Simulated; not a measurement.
# ScTa2N3: what a guessed cell relaxes into, part 3 of 4

Where does this trial cell of ScTa2N3 go when cell and atoms are let free?

DFT PBE, scalar-relativistic, plane waves, PAW. The steps go on from the part before.

### 6 Full relaxation

The end of the coarse run is made exact in the group found at a tolerance of 0.06 Å and reduced to its primitive cell.

input.yaml reads:

```yaml
crystal:
  lattice:
    - [4.6751703028, 0.0, 0.0]
    - [-2.3375851514, 4.0488162492, 0.0]
    - [0.0, 0.0, 4.6811442271]
  atoms:
    - { symbol: Sc, position: [0.3333333333, 0.6666666667, 0.0] }
    - { symbol: Ta, position: [0.0, 0.0, 0.5] }
    - { symbol: Ta, position: [0.3333333333, 0.6666666667, 0.5] }
    - { symbol: "N", position: [0.6666666667, 0.3333333333, 0.1242060481] }
    - { symbol: "N", position: [0.6666666667, 0.3333333333, 0.8757939519] }
    - { symbol: "N", position: [0.0, 0.0, 0.0] }
basis:
  ecutwfc: 420
kpoints:
  mp_grid: { grid: [12, 12, 8] }
hamiltonian:
  xc: pbe
scf:
  occupations: { method: gaussian, width: 0.1 }
output:
  forces: true
  stress: true
  eigenvalues: true
relax:
  adjacent_minimum: "off"
  f_tol: 0.01
  max_steps: 80
  cell: { stress_tol: 0.05 }
```

Started as:

```sh
$ dft run input.yaml --threads 1 --pin off --max-ram 2560MiB --backend cpu --events-out ev --progress --plain --runs-dir out
```

Output:

```text
Warning: RAYON_NUM_THREADS=1 ignored (pool sized by the plan → 1); use --threads N
[... 10 set-up lines as earlier in the session ...]
Crystal: 6 atoms, lattice volume = 88.609 Å³
Basis set: ecut = 420 eV, 1725 PW (Γ), exchange–correlation on 64×64×64 points (8 copies of the dense FFT grid, shifted against one another)
Bands: 32, of which v1, the nominal top of the filled ones, is band 26 counted from 1 (25 counted from 0)
[... 2 set-up lines as earlier in the session ...]
k-points: 95 of 1152 (time reversal used)
[... 10 set-up lines as earlier in the session ...]
SCF iter   1: F=—  HF=-23146.211627 eV  |F-HF|=—  |Δ(HF+E_count)|=         —  Δρ=1.36e-2  dr2=2.76e-1  ethr=1.77e-3  ⟨swp⟩=4.7  Hψ=12498  notcnv=0
preconditioner: auto → Kerker (q_TF=auto, 2.496 Å⁻¹)  [metal: Δε(μ)=0.011 eV  Ē_g=6.116 eV  σ=0.100 eV  W_gap=0.06  n_scr=20 (ndim 8)  ℏωp=20.1 eV  f_vac=0.000  D(μ)=3.67/eV (n_scr^D=28)]
SCF iter   2: F=—  HF=-23146.180113 eV  |F-HF|=—  |Δ(HF+E_count)|=   3.15e-2  Δρ=7.25e-3  dr2=8.57e-2  ethr=5.31e-4  ⟨swp⟩=1.6  Hψ=3952  notcnv=0  defer=88
SCF iter   3: F=—  HF=-23146.166237 eV  |F-HF|=—  |Δ(HF+E_count)|=   1.39e-2  Δρ=1.41e-3  dr2=2.70e-3  ethr=1.65e-4  ⟨swp⟩=2.1  Hψ=3790  notcnv=0  defer=88
SCF iter   4: F=—  HF=-23146.166076 eV  |F-HF|=—  |Δ(HF+E_count)|=   1.61e-4  Δρ=4.56e-4  dr2=1.77e-4  ethr=5.19e-6  ⟨swp⟩=2.1  Hψ=3829  notcnv=0  defer=88
SCF iter   5: F=—  HF=-23146.166102 eV  |F-HF|=—  |Δ(HF+E_count)|=   2.59e-5  Δρ=1.17e-4  dr2=1.13e-5  ethr=3.40e-7  ⟨swp⟩=2.1  Hψ=4290  notcnv=0  defer=88
SCF iter   6: F=—  HF=-23146.166118 eV  |F-HF|=—  |Δ(HF+E_count)|=   1.64e-5  Δρ=2.64e-5  dr2=5.81e-7  ethr=2.17e-8  ⟨swp⟩=2.0  Hψ=4099  notcnv=0  defer=119
SCF iter   7: F=-23146.166119 eV  HF=-23146.166119 eV  |F-HF|=3.71e-8  |Δ(HF+E_count)|=   4.63e-7  Δρ=7.45e-6  dr2=6.41e-8  ethr=1.92e-10  ⟨swp⟩=10.8  Hψ=13313  notcnv=0
SCF 1 converged in 7 iterations: F = -23146.166119 eV  dr2 = 6.41e-8
relax step   1: F+E_penalty+E_count = -23146.16611863 eV  Δ(F+E_penalty+E_count) = +0.000e0 eV  max|allowed force component| = 3.140e-2 eV/Å  Δτ_max = 0.0000 Å  P = -1.218 GPa  Ω = 88.609 Å³  (7 SCF iters, dr2 threshold 1.00e-7 eV, accepted)
Crystal: 6 atoms, lattice volume = 87.492 Å³
Basis set: ecut = 420 eV, 1677 PW (Γ), exchange–correlation on 64×64×64 points (8 copies of the dense FFT grid, shifted against one another)
[... 2 set-up lines as earlier in the session ...]
iter 1 solved again at ethr=5.14e-5 eV; its pass at ethr=3.10e-3 eV (dr2=2.67e-2 eV) is discarded
SCF iter   1: F=—  HF=-23146.183262 eV  |F-HF|=—  |Δ(HF+E_count)|=         —  Δρ=3.82e-3  dr2=2.74e-2  ethr=5.14e-5  ⟨swp⟩=1.7  Hψ=14743  notcnv=0
preconditioner: auto → Kerker (q_TF=auto, 2.502 Å⁻¹)  [metal: Δε(μ)=0.005 eV  Ē_g=6.212 eV  σ=0.100 eV  W_gap=0.03  n_scr=20 (ndim 8)  ℏωp=20.2 eV  f_vac=0.000  D(μ)=3.48/eV (n_scr^D=20)]
SCF iter   2: F=—  HF=-23146.179775 eV  |F-HF|=—  |Δ(HF+E_count)|=   3.49e-3  Δρ=1.88e-3  dr2=7.98e-3  ethr=5.14e-5  ⟨swp⟩=1.3  Hψ=3079  notcnv=0
SCF iter   3: F=—  HF=-23146.178187 eV  |F-HF|=—  |Δ(HF+E_count)|=   1.59e-3  Δρ=3.82e-4  dr2=2.21e-4  ethr=1.53e-5  ⟨swp⟩=2.0  Hψ=3510  notcnv=0
SCF iter   4: F=—  HF=-23146.178181 eV  |F-HF|=—  |Δ(HF+E_count)|=   5.52e-6  Δρ=1.17e-4  dr2=1.57e-5  ethr=4.25e-7  ⟨swp⟩=2.0  Hψ=4083  notcnv=0
SCF iter   5: F=—  HF=-23146.178183 eV  |F-HF|=—  |Δ(HF+E_count)|=   1.21e-6  Δρ=4.06e-5  dr2=1.98e-6  ethr=3.02e-8  ⟨swp⟩=2.2  Hψ=4677  notcnv=0
SCF iter   6: F=-23146.178183 eV  HF=-23146.178183 eV  |F-HF|=1.28e-8  |Δ(HF+E_count)|=   5.35e-7  Δρ=1.29e-5  dr2=2.69e-7  ethr=1.15e-9  ⟨swp⟩=6.9  Hψ=12546  notcnv=0
SCF 2 converged in 6 iterations: F = -23146.178183 eV  dr2 = 2.69e-7
relax step   2: F+E_penalty+E_count = -23146.17818315 eV  Δ(F+E_penalty+E_count) = -1.206e-2 eV  max|allowed force component| = 1.221e-1 eV/Å  Δτ_max = 0.0055 Å  P = +0.267 GPa  Ω = 87.492 Å³  energy of the carried Pulay correction = +2.338e-3 eV  (6 SCF iters, dr2 threshold 6.00e-7 eV, accepted)
Crystal: 6 atoms, lattice volume = 87.765 Å³
iter 1 solved again at ethr=8.31e-6 eV; its pass at ethr=3.10e-3 eV (dr2=4.32e-3 eV) is discarded
SCF iter   1: F=—  HF=-23146.180125 eV  |F-HF|=—  |Δ(HF+E_count)|=         —  Δρ=1.75e-3  dr2=4.97e-3  ethr=8.31e-6  ⟨swp⟩=2.0  Hψ=15865  notcnv=0
preconditioner: auto → Kerker (q_TF=auto, 2.500 Å⁻¹)  [metal: Δε(μ)=0.010 eV  Ē_g=6.229 eV  σ=0.100 eV  W_gap=0.06  n_scr=20 (ndim 8)  ℏωp=20.2 eV  f_vac=0.000  D(μ)=3.44/eV (n_scr^D=20)]
SCF iter   2: F=—  HF=-23146.179481 eV  |F-HF|=—  |Δ(HF+E_count)|=   6.43e-4  Δρ=8.20e-4  dr2=1.15e-3  ethr=8.31e-6  ⟨swp⟩=1.6  Hψ=3099  notcnv=0
SCF iter   3: F=—  HF=-23146.179235 eV  |F-HF|=—  |Δ(HF+E_count)|=   2.46e-4  Δρ=1.58e-4  dr2=4.18e-5  ethr=2.21e-6  ⟨swp⟩=1.9  Hψ=3191  notcnv=0
SCF iter   4: F=—  HF=-23146.179261 eV  |F-HF|=—  |Δ(HF+E_count)|=   2.50e-5  Δρ=5.73e-5  dr2=3.69e-6  ethr=8.05e-8  ⟨swp⟩=2.1  Hψ=3954  notcnv=0
SCF iter   5: F=—  HF=-23146.179260 eV  |F-HF|=—  |Δ(HF+E_count)|=   5.01e-7  Δρ=2.09e-5  dr2=6.52e-7  ethr=7.09e-9  ⟨swp⟩=2.0  Hψ=4664  notcnv=0
SCF iter   6: F=-23146.179260 eV  HF=-23146.179260 eV  |F-HF|=2.80e-8  |Δ(HF+E_count)|=   9.27e-8  Δρ=6.85e-6  dr2=9.10e-8  ethr=1.15e-9  ⟨swp⟩=5.6  Hψ=11375  notcnv=0
SCF 3 converged in 6 iterations: F = -23146.179260 eV  dr2 = 9.10e-8
relax step   3: F+E_penalty+E_count = -23146.17925991 eV  Δ(F+E_penalty+E_count) = -1.077e-3 eV  max|allowed force component| = 3.890e-4 eV/Å  Δτ_max = 0.0025 Å  P = +0.049 GPa  Ω = 87.765 Å³  energy of the carried Pulay correction = +1.764e-3 eV  (6 SCF iters, dr2 threshold 6.00e-7 eV, accepted)
Crystal: 6 atoms, lattice volume = 87.808 Å³
Basis set: ecut = 420 eV, 1701 PW (Γ), exchange–correlation on 64×64×64 points (8 copies of the dense FFT grid, shifted against one another)
iter 1 solved again at ethr=3.70e-8 eV; its pass at ethr=3.10e-3 eV (dr2=1.93e-5 eV) is discarded
SCF iter   1: F=—  HF=-23146.179144 eV  |F-HF|=—  |Δ(HF+E_count)|=         —  Δρ=9.43e-5  dr2=1.94e-5  ethr=3.70e-8  ⟨swp⟩=2.0  Hψ=15420  notcnv=0
preconditioner: auto → Kerker (q_TF=auto, 2.500 Å⁻¹)  [metal: Δε(μ)=0.011 eV  Ē_g=6.227 eV  σ=0.100 eV  W_gap=0.06  n_scr=20 (ndim 8)  ℏωp=20.2 eV  f_vac=0.000  D(μ)=3.38/eV (n_scr^D=20)]
SCF iter   2: F=—  HF=-23146.179172 eV  |F-HF|=—  |Δ(HF+E_count)|=   2.86e-5  Δρ=4.68e-5  dr2=5.82e-6  ethr=3.70e-8  ⟨swp⟩=1.4  Hψ=3086  notcnv=0
SCF iter   3: F=—  HF=-23146.179177 eV  |F-HF|=—  |Δ(HF+E_count)|=   5.10e-6  Δρ=1.07e-5  dr2=2.06e-7  ethr=1.12e-8  ⟨swp⟩=2.0  Hψ=3378  notcnv=0
iter 4 did not close the SCF: its close was put off for the readings that it lacked (scf_convergence_deferred on its scf_iter line)
SCF iter   4: F=-23146.179177 eV  HF=-23146.179177 eV  |F-HF|=9.17e-10  |Δ(HF+E_count)|=   3.94e-8  Δρ=2.46e-6  dr2=6.24e-9  ethr=3.97e-10  ⟨swp⟩=2.0  Hψ=3530  notcnv=0
iter 5 did not close the SCF: its close was put off for the readings that it lacked (scf_convergence_deferred on its scf_iter line)
SCF iter   5: F=-23146.179177 eV  HF=-23146.179177 eV  |F-HF|=1.46e-11  |Δ(HF+E_count)|=   1.08e-9  Δρ=6.39e-7  dr2=4.15e-10  ethr=1.20e-11  ⟨swp⟩=2.0  Hψ=4161  notcnv=0
SCF iter   6: F=-23146.179177 eV  HF=-23146.179177 eV  |F-HF|=2.18e-11  |Δ(HF+E_count)|=  1.24e-10  Δρ=1.74e-7  dr2=2.17e-11  ethr=1.00e-12  ⟨swp⟩=2.0  Hψ=8283  notcnv=0
SCF 4 converged in 6 iterations: F = -23146.179177 eV  dr2 = 2.17e-11
relax step   4: F+E_penalty+E_count = -23146.17917717 eV  Δ(F+E_penalty+E_count) = +8.274e-5 eV  max|allowed force component| = 3.186e-3 eV/Å  Δτ_max = 0.0001 Å  P = -0.004 GPa  Ω = 87.808 Å³  energy of the carried Pulay correction = +1.674e-3 eV  (6 SCF iters, dr2 threshold 1.24e-8 eV, accepted)
[... 1 set-up line as earlier in the session ...]
iter 1 solved again at ethr=4.98e-9 eV; its pass at ethr=3.10e-3 eV (dr2=2.59e-6 eV) is discarded
SCF iter   1: F=—  HF=-23146.177938 eV  |F-HF|=—  |Δ(HF+E_count)|=         —  Δρ=5.99e-5  dr2=3.45e-7  ethr=4.98e-9  ⟨swp⟩=4.1  Hψ=22548  notcnv=0
SCF iter   2: F=—  HF=-23146.177971 eV  |F-HF|=—  |Δ(HF+E_count)|=   3.24e-5  Δρ=3.15e-5  dr2=8.17e-8  ethr=6.63e-10  ⟨swp⟩=2.0  Hψ=5505  notcnv=0
SCF iter   3: F=—  HF=-23146.177971 eV  |F-HF|=—  |Δ(HF+E_count)|=   3.40e-7  Δρ=3.43e-6  dr2=2.10e-9  ethr=1.57e-10  ⟨swp⟩=2.0  Hψ=4251  notcnv=0
SCF iter   4: F=—  HF=-23146.177971 eV  |F-HF|=—  |Δ(HF+E_count)|=   4.07e-9  Δρ=4.97e-7  dr2=8.68e-11  ethr=4.03e-12  ⟨swp⟩=2.0  Hψ=4643  notcnv=0
iter 5 did not close the SCF: its close was put off for the readings that it lacked (scf_convergence_deferred on its scf_iter line)
SCF iter   5: F=-23146.177971 eV  HF=-23146.177971 eV  |F-HF|=3.64e-12  |Δ(HF+E_count)|=  1.02e-10  Δρ=1.14e-7  dr2=6.48e-12  ethr=1.00e-12  ⟨swp⟩=1.0  Hψ=3040  notcnv=0
iter 6 did not close the SCF: its close was put off for the readings that it lacked (scf_convergence_deferred on its scf_iter line)
SCF iter   6: F=-23146.177971 eV  HF=-23146.177971 eV  |F-HF|=0.00e0  |Δ(HF+E_count)|=  1.09e-11  Δρ=2.09e-8  dr2=3.66e-13  ethr=1.00e-12  ⟨swp⟩=1.0  Hψ=3040  notcnv=0
iter 7 did not close the SCF: its close was put off for the readings that it lacked (scf_convergence_deferred on its scf_iter line)
SCF iter   7: F=-23146.177971 eV  HF=-23146.177971 eV  |F-HF|=3.64e-12  |Δ(HF+E_count)|=  7.28e-12  Δρ=5.33e-9  dr2=2.34e-14  ethr=1.00e-12  ⟨swp⟩=1.0  Hψ=3040  notcnv=0
iter 8 did not close the SCF: its close was put off for the readings that it lacked (scf_convergence_deferred on its scf_iter line)
SCF iter   8: F=-23146.177971 eV  HF=-23146.177971 eV  |F-HF|=7.28e-12  |Δ(HF+E_count)|=  3.64e-12  Δρ=1.47e-9  dr2=3.71e-15  ethr=1.00e-12  ⟨swp⟩=1.0  Hψ=3040  notcnv=0
SCF iter   9: F=-23146.177971 eV  HF=-23146.177971 eV  |F-HF|=7.28e-12  |Δ(HF+E_count)|=  3.64e-12  Δρ=4.99e-10  dr2=3.83e-16  ethr=1.00e-12  ⟨swp⟩=2.0  Hψ=6703  notcnv=0
SCF 5 converged in 9 iterations: F = -23146.177971 eV  dr2 = 3.83e-16
relax step   5: F+E_penalty+E_count = -23146.17797105 eV  Δ(F+E_penalty+E_count) = +1.206e-3 eV  max|allowed force component| = 3.844e-3 eV/Å  Δτ_max = 0.0000 Å  P = -0.029 GPa  Ω = 87.808 Å³  stress off target by 1.04e-1 GPa  SCF on the basis re-selected at this cell (its energy is not comparable with the rows above)  (9 SCF iters)
basis re-selected at this cell: Δ(F+E_penalty+E_count) = +1.206e-3 eV, ΔP = -0.025 GPa vs the last step (what re-selecting the basis moved, of the pressure what is left beyond the Pulay correction that the steps carried, after the strain that the cell walked since its last selection, with what the two solves' SCF thresholds leave and, on support functions, any second-order correction that the steps lacked; it is no measure of the basis error at this ecutwfc). This SCF's stress stands 1.04e-1 GPa from its target on what of the cell is left free (relax.cell.stress_tol is 5.00e-2 GPa) and its largest allowed force component is 3.84e-3 eV/Å (relax.f_tol is 1.00e-2 eV/Å): not within both, so this SCF does not close the relaxation
Crystal: 6 atoms, lattice volume = 87.797 Å³
iter 1 solved again at ethr=7.21e-8 eV; its pass at ethr=3.10e-3 eV (dr2=3.75e-5 eV) is discarded
SCF iter   1: F=—  HF=-23146.177965 eV  |F-HF|=—  |Δ(HF+E_count)|=         —  Δρ=1.56e-4  dr2=4.09e-5  ethr=7.21e-8  ⟨swp⟩=2.0  Hψ=15541  notcnv=0
preconditioner: auto → Kerker (q_TF=auto, 2.500 Å⁻¹)  [metal: Δε(μ)=0.011 eV  Ē_g=6.228 eV  σ=0.100 eV  W_gap=0.06  n_scr=20 (ndim 8)  ℏωp=20.2 eV  f_vac=0.000  D(μ)=3.39/eV (n_scr^D=20)]
SCF iter   2: F=—  HF=-23146.177992 eV  |F-HF|=—  |Δ(HF+E_count)|=   2.78e-5  Δρ=7.25e-5  dr2=9.79e-6  ethr=7.21e-8  ⟨swp⟩=1.4  Hψ=3106  notcnv=0
SCF iter   3: F=—  HF=-23146.177994 eV  |F-HF|=—  |Δ(HF+E_count)|=   1.54e-6  Δρ=1.53e-5  dr2=4.60e-7  ethr=1.88e-8  ⟨swp⟩=1.8  Hψ=3209  notcnv=0
SCF iter   4: F=—  HF=-23146.177994 eV  |F-HF|=—  |Δ(HF+E_count)|=   1.20e-7  Δρ=6.22e-6  dr2=3.98e-8  ethr=8.85e-10  ⟨swp⟩=2.1  Hψ=3900  notcnv=0
iter 5 did not close the SCF: its close was put off for the readings that it lacked (scf_convergence_deferred on its scf_iter line)
SCF iter   5: F=-23146.177994 eV  HF=-23146.177994 eV  |F-HF|=2.19e-9  |Δ(HF+E_count)|=   5.52e-9  Δρ=2.07e-6  dr2=6.14e-9  ethr=7.64e-11  ⟨swp⟩=2.0  Hψ=4560  notcnv=0
SCF iter   6: F=-23146.177994 eV  HF=-23146.177994 eV  |F-HF|=6.55e-11  |Δ(HF+E_count)|=  6.91e-11  Δρ=6.47e-7  dr2=7.51e-10  ethr=1.18e-11  ⟨swp⟩=2.0  Hψ=8969  notcnv=0
SCF 6 converged in 6 iterations: F = -23146.177994 eV  dr2 = 7.51e-10
relax step   6: F+E_penalty+E_count = -23146.17799385 eV  Δ(F+E_penalty+E_count) = -2.280e-5 eV  max|allowed force component| = 3.939e-3 eV/Å  Δτ_max = 0.0002 Å  P = -0.002 GPa  Ω = 87.797 Å³  energy of the carried Pulay correction = +1.291e-5 eV  (6 SCF iters, dr2 threshold 2.69e-8 eV, accepted)
iter 1 solved again at ethr=4.17e-9 eV; its pass at ethr=3.10e-3 eV (dr2=2.17e-6 eV) is discarded
SCF iter   1: F=—  HF=-23146.177927 eV  |F-HF|=—  |Δ(HF+E_count)|=         —  Δρ=3.59e-6  dr2=4.31e-9  ethr=4.17e-9  ⟨swp⟩=4.1  Hψ=22611  notcnv=0
preconditioner: auto → Kerker (q_TF=auto, 2.500 Å⁻¹)  [metal: Δε(μ)=0.011 eV  Ē_g=6.228 eV  σ=0.100 eV  W_gap=0.06  n_scr=20 (ndim 8)  ℏωp=20.2 eV  f_vac=0.000  D(μ)=3.38/eV (n_scr^D=20)]
SCF iter   2: F=—  HF=-23146.177959 eV  |F-HF|=—  |Δ(HF+E_count)|=   3.18e-5  Δρ=1.81e-6  dr2=9.62e-10  ethr=8.28e-12  ⟨swp⟩=3.0  Hψ=7416  notcnv=0
SCF iter   3: F=—  HF=-23146.177959 eV  |F-HF|=—  |Δ(HF+E_count)|=   1.03e-9  Δρ=1.21e-6  dr2=5.04e-10  ethr=1.85e-12  ⟨swp⟩=1.0  Hψ=3040  notcnv=0
iter 4 did not close the SCF: its close was put off for the readings that it lacked (scf_convergence_deferred on its scf_iter line)
SCF iter   4: F=-23146.177959 eV  HF=-23146.177959 eV  |F-HF|=4.73e-11  |Δ(HF+E_count)|=  8.40e-10  Δρ=3.52e-7  dr2=5.29e-11  ethr=1.00e-12  ⟨swp⟩=2.0  Hψ=5009  notcnv=0
iter 5 did not close the SCF: its close was put off for the readings that it lacked (scf_convergence_deferred on its scf_iter line)
SCF iter   5: F=-23146.177959 eV  HF=-23146.177959 eV  |F-HF|=5.46e-11  |Δ(HF+E_count)|=  1.09e-11  Δρ=2.58e-7  dr2=2.29e-11  ethr=1.00e-12  ⟨swp⟩=1.0  Hψ=3040  notcnv=0
iter 6 did not close the SCF: its close was put off for the readings that it lacked (scf_convergence_deferred on its scf_iter line)
SCF iter   6: F=-23146.177959 eV  HF=-23146.177959 eV  |F-HF|=1.09e-11  |Δ(HF+E_count)|=  4.73e-11  Δρ=1.35e-7  dr2=5.91e-12  ethr=1.00e-12  ⟨swp⟩=1.0  Hψ=3040  notcnv=0
iter 7 did not close the SCF: its close was put off for the readings that it lacked (scf_convergence_deferred on its scf_iter line)
SCF iter   7: F=-23146.177959 eV  HF=-23146.177959 eV  |F-HF|=3.64e-12  |Δ(HF+E_count)|=  1.09e-11  Δρ=7.95e-8  dr2=2.13e-12  ethr=1.00e-12  ⟨swp⟩=1.0  Hψ=3040  notcnv=0
SCF iter   8: F=-23146.177959 eV  HF=-23146.177959 eV  |F-HF|=7.28e-12  |Δ(HF+E_count)|=    0.00e0  Δρ=2.49e-8  dr2=2.01e-13  ethr=1.00e-12  ⟨swp⟩=2.1  Hψ=8513  notcnv=0
SCF 7 converged in 8 iterations: F = -23146.177959 eV  dr2 = 2.01e-13
relax step   7: F+E_penalty+E_count = -23146.17795898 eV  Δ(F+E_penalty+E_count) = +3.487e-5 eV  max|allowed force component| = 3.951e-3 eV/Å  Δτ_max = 0.0000 Å  P = -0.003 GPa  Ω = 87.797 Å³  stress off target by 9.45e-3 GPa  SCF on the basis re-selected at this cell (its energy is not comparable with the rows above)  (8 SCF iters)
basis re-selected at this cell: Δ(F+E_penalty+E_count) = +3.487e-5 eV, ΔP = -0.000 GPa vs the last step (what re-selecting the basis moved, of the pressure what is left beyond the Pulay correction that the steps carried, after the strain that the cell walked since its last selection, with what the two solves' SCF thresholds leave and, on support functions, any second-order correction that the steps lacked; it is no measure of the basis error at this ecutwfc). This SCF's stress stands 9.45e-3 GPa from its target on what of the cell is left free (relax.cell.stress_tol is 5.00e-2 GPa) and its largest allowed force component is 3.95e-3 eV/Å (relax.f_tol is 1.00e-2 eV/Å): within both
SCF converged after 8 iterations
Free energy (F): -23146.177959 eV
Harris-Foulkes:  -23146.177959 eV  (|F-HF|=7.28e-12)
Internal energy: -23146.161045 eV  (E = F + TS)
E sigma→0 (E₀):  -23146.169502 eV
Entropy (-TS):   -0.016914 eV (-2.819 meV/atom)
Fermi energy:    11.938487 eV
--- Per-component energies (eV) ---
  E_band       = -468.784009
  E_kinetic    = 1376.849211
  E_local      = -2877.251512  (includes V_loc(G=0)·N_el)
  E_nonlocal   = 260.668750
  E_hartree    = 965.449068
  E_xc         = -716.081709
  E_vxc        = -759.119615  (∫ρ·V_xc dr)
  E_paw        = -18131.409757  (= ΣΔE_a)
  E_vpaw       = -400.829546  (= ΣTr[D̂ρ^β])
  E_aug_tail   = 0.000566  (compensation charges beyond the density's cutoff)
  E_ewald      = -4024.385662
  E_smearing   = -0.016914  (= −TS)
  E_closure    = 0.000000  (closes the sum)
  Σ components = -23146.177959   (vs F -23146.177959, Δ=0.00e0)
--- Forces (eV/Å), atoms counted from 1 ---
  atom   1  Sc     0.00000000     0.00000000     0.00000000
  atom   2  Ta     0.00000000     0.00000000     0.00000000
  atom   3  Ta    -0.00000000    -0.00000000     0.00000000
  atom   4  N     -0.00000000    -0.00000000    -0.00395148
  atom   5  N     -0.00000000    -0.00000000     0.00395148
  atom   6  N      0.00000000     0.00000000     0.00000000
  max |Σ_I F_I| component: 1.34e-16 eV/Å
--- Stress (GPa, compression-positive) ---
        0.000813       0.000000       0.000000
       -0.000000       0.000813       0.000000
        0.000000       0.000000      -0.009452
  P = ⅓ Tr σ = -0.0026 GPa (-0.026 kbar)
--- Band table (eV; the first three rows and the last of 95) ---
  k-point 0: bands = ["-55.5849", "-54.9363", "-36.5619", "-22.4463", "-22.2806", "-22.2806", "-22.0904", "-21.2686", "-21.2686", "-15.2105", "-15.2105", "-14.8953", "-10.6149", "-0.7993", "2.5883", "4.8668", "4.8668", "5.1137", "9.7437", "10.0778", "10.0778", "10.1840", "10.4148", "10.4148", "10.5715", "12.5851", "12.5851", "12.7860", "12.7860", "13.2680", "13.2680", "15.6918"]
  k-point 1: bands = ["-55.5849", "-54.9361", "-36.5669", "-22.3940", "-22.2803", "-22.2803", "-22.0834", "-21.2679", "-21.2679", "-15.2141", "-15.2141", "-15.0019", "-10.6130", "-0.7292", "2.4749", "4.8749", "4.8749", "5.3138", "9.6321", "9.9273", "9.9273", "10.2589", "10.4475", "10.6306", "10.6306", "12.1945", "12.1945", "13.0407", "13.0407", "13.5593", "13.5593", "15.7346"]
  k-point 2: bands = ["-55.5849", "-54.9357", "-36.5788", "-22.2809", "-22.2795", "-22.2795", "-22.0475", "-21.2661", "-21.2661", "-15.2631", "-15.2227", "-15.2227", "-10.6086", "-0.5493", "2.2401", "4.8944", "4.8944", "5.7794", "8.9574", "9.7163", "9.7163", "9.8969", "10.9853", "10.9853", "11.3979", "11.9482", "11.9482", "13.0896", "13.0896", "14.2536", "14.2536", "15.7989"]
  k-point 94: bands = ["-55.5767", "-54.9443", "-36.5950", "-22.3689", "-22.1437", "-22.0513", "-21.9584", "-21.5029", "-21.1615", "-15.6427", "-15.2591", "-15.2431", "-10.5530", "-0.3432", "2.1831", "4.6335", "5.4066", "6.1419", "7.6101", "9.7455", "10.1298", "10.3759", "10.6264", "10.7557", "12.5363", "12.6475", "12.7900", "13.1620", "13.5712", "14.3469", "14.6232", "15.1338"]
--- Relaxed structure (5 steps of the walk, 5 accepted, 2 SCFs on fresh bases) ---
  F+E_penalty+E_count = -23146.17795898 eV   max|allowed force component| = 3.951e-3 eV/Å   (the final SCF, on the basis selected at the relaxed cell)
  cell:  # Å, volume = 87.7974 Å³
    - [4.683564609084138, 0.0, 0.0]
    - [-2.341782304542069, 4.056085931732597, 0.0]
    - [0.0, 0.0, 4.621658524696852]
  atoms:
    - { symbol: Sc, position: [0.3333333333333333, 0.6666666666666666, 6.176280099546941e-20] }
    - { symbol: Ta, position: [-6.667868481740868e-35, -1.7576936558059196e-33, 0.49999999999999994] }
    - { symbol: Ta, position: [0.3333333333333333, 0.6666666666666666, 0.49999999999999994] }
    - { symbol: N, position: [0.6666666666666666, 0.3333333333333333, 0.12592060939203734] }
    - { symbol: N, position: [0.6666666666666666, 0.3333333333333333, 0.8740793906079625] }
    - { symbol: N, position: [1.0042913963618494e-33, -5.516535247502127e-35, 6.176280099546941e-20] }
```

Wall time 5.8 min (1 thread of Intel Xeon at 2.50GHz (Skylake/Cascade Lake), shared host); peak memory 0.53 GiB.

The steps of the relaxation:

```csv
step,energy from step 1 (eV/cell),largest force component (eV/Å),pressure (GPa),volume (Å³)
1,0.0000,0.0314,-1.22,88.61
2,-0.0121,0.1221,0.27,87.49
3,-0.0131,0.0004,0.05,87.77
4,-0.0131,0.0032,0.00,87.81
5,-0.0119,0.0038,-0.03,87.81
6,-0.0119,0.0039,0.00,87.80
7,-0.0118,0.0040,0.00,87.80
```

Step 1 is the start. Steps 5, 7 each repeat the geometry before them on a plane-wave basis chosen anew, so the energy can jump there without any move.

|  | before | after | change |
| --- | --- | --- | --- |
| a (Å) | 4.675 | 4.684 | +0.2 % |
| b (Å) | 4.675 | 4.684 | +0.2 % |
| c (Å) | 4.681 | 4.622 | -1.3 % |
| volume (Å³/atom) | 14.77 | 14.63 | -0.9 % |
| shortest distance (Å) | 1.163 | 1.164 | +0.1 % |
| space group (0.01 Å) | P-6m2 | P-6m2 | same |

The run keeps the 12 symmetry operations of the start, so it could not have lowered the symmetry.

[end of part 3 of 4]
